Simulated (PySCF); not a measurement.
**FCI/STO-3G run of InCl (SMILES [Cl][In])**

Aim: the vertical ionisation energy of InCl at FCI/STO-3G, from 2 runs. Input form: a Python script.

Program for the calculation: PySCF 2.14.0.

8 further runs of the same task are left out: 8 set aside as unsound or not needed.

## (1) Starting point

The species is InCl (2 atoms), meant as a singlet with charge 0. SMILES: `[Cl][In]`. Geometry: a GFN2-xTB relaxation, a rough one for these elements and not checked as a minimum.

Bond lengths: Cl1–In2 2.386 Å.

## (2) A single-point energy at FCI/STO-3G

input.py reads:

```python
# InCl
from pyscf import gto, mcscf
from pyscf import fci

mol = gto.Mole()
mol.atom = '''
Cl       0.000000       0.000000       0.000000
In       0.000000       0.000000       2.385660
'''
mol.max_memory = 1860
mol.basis = 'sto-3g'
mol.spin = 0
mol.verbose = 3
mol.build()

calc0 = mol.RHF()
calc0.conv_tol = 1e-10
calc0.kernel()
if not calc0.converged:
    calc0 = calc0.newton().run(calc0.mo_coeff, calc0.mo_occ)

cas = mcscf.CASCI(calc0, calc0.mo_coeff.shape[-1] - 23, (mol.nelec[0] - 23, mol.nelec[1] - 23))  # full CI above the frozen core
cas.fcisolver = fci.direct_spin0.FCI(mol)  # even spin states alone
cas.kernel()
print('<S^2> = %.4f' % cas.fcisolver.spin_square(cas.ci, cas.ncas, cas.nelecas)[0])
e_final = cas.e_tot
print(f'total energy: {e_final:.8f} hartree')
```

Started as:

```console
OMP_NUM_THREADS=1 python input.py
```

Output:

```text
converged SCF energy = -6137.5201818051
CASCI E = -6137.55902590850  E(CI) = -92.2001020722464  S^2 = 0.0000000
<S^2> = 0.0000
total energy: -6137.55902591 hartree
```

Wall time 2 s (1 thread of Arm Neoverse V1, shared host); peak memory 0.13 GiB.

## (3) The doublet cation

calc.py reads:

```python
from pyscf import gto, scf, mcscf

mol = gto.M(
    atom='''
Cl   0.000000   0.000000   0.000000
In   0.000000   0.000000   2.385660
''',
    verbose=4,
    basis='sto-3g',
    spin=1,
    charge=1,
    max_memory=1860,
)

calc0 = scf.ROHF(mol)
calc0.conv_tol = 1e-10
calc0.kernel()
if not calc0.converged:
    calc0 = calc0.newton().run(calc0.mo_coeff, calc0.mo_occ)

cas = mcscf.CASCI(calc0, calc0.mo_coeff.shape[-1] - 23, (mol.nelec[0] - 23, mol.nelec[1] - 23))  # full CI above the frozen core
cas.fix_spin_(ss=0.75)
cas.kernel()
etot = cas.e_tot
print(f'total energy: {etot:.8f} hartree')
```

Started as:

```console
OMP_NUM_THREADS=1 python calc.py
```

Output:

```text
PySCF version 2.14.0

[INPUT] num. atoms = 2
[INPUT] num. electrons = 65
[INPUT] charge = 1
[INPUT] spin (= nelec alpha-beta = 2S) = 1
[INPUT] symmetry False subgroup None
[INPUT] Mole.unit = angstrom
[INPUT] Symbol           X                Y                Z      unit          X                Y                Z       unit  Magmom
[INPUT]  1 Cl     0.000000000000   0.000000000000   0.000000000000 AA    0.000000000000   0.000000000000   0.000000000000 Bohr   0.0
[INPUT]  2 In     0.000000000000   0.000000000000   2.385660000000 AA    0.000000000000   0.000000000000   4.508244026330 Bohr   0.0

nuclear repulsion = 184.772606614673
number of shells = 16
number of NR pGTOs = 108
number of NR cGTOs = 36
basis = sto-3g
ecp = {}

******** <class 'pyscf.scf.rohf.ROHF'> ********
method = ROHF
initial guess = minao
damping factor = 0
level_shift factor = 0
DIIS = <class 'pyscf.scf.diis.CDIIS'>
diis_start_cycle = 1
diis_space = 8
diis_damp = 0
SCF conv_tol = 1e-10
SCF conv_tol_grad = None
SCF max_cycles = 50
direct_scf = True
direct_scf_tol = 1e-13
num. doubly occ = 32  num. singly occ = 1
Set gradient conv threshold to 1e-05
init E= -6121.56597256306
  HOMO = -0.551105914650482  LUMO = -0.242882653963824  gap/eV = 8.38718
cycle= 1 E= -6137.30296974722  delta_E= -15.7  |g|= 0.226  |ddm|= 1.37
  HOMO = -0.363125780666167  LUMO = -0.0767286634551867  gap/eV = 7.79326
cycle= 2 E= -6137.32535910978  delta_E= -0.0224  |g|= 0.0387  |ddm|= 0.395
  HOMO = -0.350705148204444  LUMO = -0.064956511953253  gap/eV = 7.77562
cycle= 3 E= -6137.32909786832  delta_E= -0.00374  |g|= 0.017  |ddm|= 0.166
  HOMO = -0.354898232745948  LUMO = -0.0693913409263893  gap/eV = 7.76904
cycle= 4 E= -6137.3297527077  delta_E= -0.000655  |g|= 0.00618  |ddm|= 0.0666
  HOMO = -0.35297572827387  LUMO = -0.0690690609074157  gap/eV = 7.72549
cycle= 5 E= -6137.32988675123  delta_E= -0.000134  |g|= 0.000933  |ddm|= 0.049
  HOMO = -0.353210884012353  LUMO = -0.0691083621794168  gap/eV = 7.73082
cycle= 6 E= -6137.32988805636  delta_E= -1.31e-06  |g|= 0.000314  |ddm|= 0.00589
  HOMO = -0.353194074828307  LUMO = -0.0691458439021592  gap/eV = 7.72935
cycle= 7 E= -6137.32988840475  delta_E= -3.48e-07  |g|= 6.79e-05  |ddm|= 0.00205
  HOMO = -0.353209934285903  LUMO = -0.0691501027151391  gap/eV = 7.72966
cycle= 8 E= -6137.32988841318  delta_E= -8.43e-09  |g|= 6.58e-06  |ddm|= 0.000297
  HOMO = -0.353209667791409  LUMO = -0.0691501421179697  gap/eV = 7.72965
cycle= 9 E= -6137.32988841328  delta_E= -1.02e-10  |g|= 1.58e-06  |ddm|= 3.12e-05
  HOMO = -0.353209415587648  LUMO = -0.0691501605904345  gap/eV = 7.72965
cycle= 10 E= -6137.32988841329  delta_E= -1.27e-11  |g|= 1.67e-07  |ddm|= 8.14e-06
  HOMO = -0.353209432164816  LUMO = -0.0691501652230728  gap/eV = 7.72965
Extra cycle  E= -6137.32988841329  delta_E= 2.73e-12  |g|= 7.15e-08  |ddm|= 4.46e-07
converged SCF energy = -6137.32988841329

******** <class 'pyscf.mcscf.casci.CASCI'> ********
CAS (10e+9e, 13o), ncore = 23, nvir = 0
natorb = False
canonicalization = True
sorting_mo_energy = False
******** <class 'pyscf.fci.addons.SpinPenaltyFCISolver'> ********
max. cycles = 200
conv_tol = 1e-08
davidson only = True
linear dependence = 1e-12
level shift = 0.001
max iter space = 12
nroots = 1
pspace_size = 400
spin = None
Density matrix diagonal elements [1.99821567 1.99979378 1.99979378 1.99977349 1.99977349 1.99880355
 1.94209434 1.98619904 1.98619904 1.00674329 0.0254655  0.0254655
 0.03167951]
CASCI converged
CASCI E = -6137.35862167021  E(CI) = -91.9897826850547  S^2 = 0.7500000
total energy: -6137.35862167 hartree
```

Wall time 6.6 s (1 thread of Arm Neoverse V1, shared host); peak memory 0.16 GiB.

## (4) Summary of results

At FCI/STO-3G, 23 core orbitals frozen:

| quantity | value |
| --- | --- |
| singlet InCl: total energy | -6137.55903 Eh |
| singlet InCl: dipole moment (Hartree–Fock density) | 3.59 D |
| singlet InCl: HOMO energy (Hartree–Fock orbitals) | -5.39 eV |
| singlet InCl: LUMO energy (Hartree–Fock orbitals) | 5.42 eV |
| singlet InCl: HOMO–LUMO gap (Hartree–Fock orbitals) | 10.81 eV |
| singlet InCl: correlation energy (23 core orbitals frozen) | -38.8 mEh |
| doublet cation: total energy | -6137.35862 Eh |
| doublet cation: correlation energy (23 core orbitals frozen) | -28.7 mEh |
| vertical ionisation energy (to the doublet cation) | 5.453 eV |

What this shows: The vertical ionisation energy comes to 5.45 eV (526 kJ/mol). In a minimal basis such a difference can be off by several eV, whatever the method. Relativity is left out (singlet InCl) although the molecule holds a heavy atom. Relativity is left out (doublet cation) although the molecule holds a heavy atom.
